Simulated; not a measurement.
# CH2ClNSi: rigid scan of one bond length in Python

Wanted for CH2ClNSi: a rigid scan of one bond length.

All numbers are computed with an electronic-structure code, driven from Python. Level of theory: B3LYP+D4/def2-SVP.

### Step 1. Starting point

Bond lengths: N1–C2 1.219 Å, C2–Si3 1.888 Å, Si3–Cl4 1.952 Å, Si3–H5 1.511 Å, Si3–H6 1.507 Å. Angles: N1–C2–Si3 178.3°, C2–Si3–Cl4 111.9°, C2–Si3–H5 110.9°, C2–Si3–H6 111.7°, Cl4–Si3–H5 106.3°, Cl4–Si3–H6 108.3°, H5–Si3–H6 107.5°.

No structure file is read: the coordinates are typed or built in the script.

### Step 2. Script

File scan.py:

```python
# -*- coding: utf-8 -*-
'''Stretching a bond of CH2ClNSi, the rest held rigid.'''

import warnings

import dft as az
from ase import Atoms
import numpy as np


def main():
    warnings.simplefilter('ignore', az.DeckWarning)

    atoms = Atoms(['N', 'C', 'Si', 'Cl', 'H', 'H'], positions=[
        (0.7669, -2.2989, 0.9091),
        (0.4119, -1.2092, 0.4938),
        (-0.0831, 0.4915, -0.1596),
        (-1.8301, 0.4567, -1.0299),
        (0.8999, 0.9758, -1.2),
        (-0.1235, 1.5201, 0.9404),
    ])
    mol = az.Crystal.molecule_from_ase(atoms)

    symbols = [site.symbol for site in mol.cartesian_sites]
    start = np.array([site.position_ang for site in mol.cartesian_sites])
    axis = (start[4] - start[2]) / np.linalg.norm(start[4] - start[2])
    moving = [4]
    lengths, energies = [1.33, 1.39, 1.451, 1.511, 1.571, 1.632, 1.692, 1.783], []
    for length in lengths:
        xyz = start.copy()
        xyz[moving] += (length - np.linalg.norm(start[4] - start[2])) * axis
        point = az.Crystal.molecule()
        for symbol, place in zip(symbols, xyz):
            point = point.atom(symbol, place.tolist())
        base = (
            point.calculation()
            .basis(gaussian='def2-SVP')
            .functional('b3lyp', dispersion='d4')
        )
        report = base.run().report
        energies.append(report['free_energy_ev'])
        print(f'r = {length:6.3f} A  E = {energies[-1]:.5f} eV  <S^2> = {abs(report["mean_field"]["state"]["spin_squared"]):.3f}')

    # quartic fit about the minimum
    fit = np.polynomial.Polynomial.fit(lengths, np.array(energies) - min(energies), 4).convert()
    roots = [r.real for r in fit.deriv().roots() if abs(r.imag) < 1e-9 and fit.deriv(2)(r.real) > 0]
    r_e = min(roots, key=lambda r: abs(r - lengths[int(np.argmin(energies))]))
    print(f'minimum of the fit at {r_e:.4f} A, force constant {fit.deriv(2)(r_e):.2f} eV/A^2')


if __name__ == '__main__':
    main()
```

### Step 3. Running it

The run is started by

```sh
python scan.py
```

The log of the run:

```text
r =  1.330 A  E = -22952.58320 eV  <S^2> = 0.000
r =  1.390 A  E = -22952.76364 eV  <S^2> = 0.000
r =  1.451 A  E = -22952.84563 eV  <S^2> = 0.000
r =  1.511 A  E = -22952.84911 eV  <S^2> = 0.000
r =  1.571 A  E = -22952.79428 eV  <S^2> = 0.000
r =  1.632 A  E = -22952.69410 eV  <S^2> = 0.000
r =  1.692 A  E = -22952.56481 eV  <S^2> = 0.000
r =  1.783 A  E = -22952.33218 eV  <S^2> = 0.000
minimum of the fit at 1.4834 A, force constant 18.44 eV/A^2
```

It took 16 s on 1 thread of Arm Neoverse V1, shared host; peak memory 0.2 GiB.

Lines on the test bed's own set-up are left out of the output.

A comment line of the script is reworded here; the code is as run.

### Step 4. Run by run

The 8 runs, in the order started:

```tsv
run	distance (Å)	energy from run 4 (eV)	SCF cycles	CPU time (s)
1	1.33	0.2659	17	1.9
2	1.39	0.0855	17	2.1
3	1.45	0.0035	16	1.9
4	1.51	0.0000	16	1.9
5	1.57	0.0548	17	1.9
6	1.63	0.1550	17	1.9
7	1.69	0.2843	17	1.9
8	1.78	0.5169	17	1.9
```

### Step 5. What came out

| quantity | value |
| --- | --- |
| bond length at the fit's minimum | 1.4834 Å |
| runs compared | 8 |
| range of energy | 0.517 eV |
| lowest point, distance (Å) | 1.51 |

What this shows: The lowest point, at 1.51, lies inside the range. The ends stand 0.266 and 0.517 eV above it. The distance scanned is the script's pair 2, 4. The rest of the molecule is held rigid at a force-field or estimated start geometry, and the basis set is modest; single-reference methods fail as a bond breaks. b3lyp holds the VWN-RPA fit, as in Gaussian; the form of ORCA and Turbomole is b3lyp5. The orbitals are restricted, so S² is zero by construction.
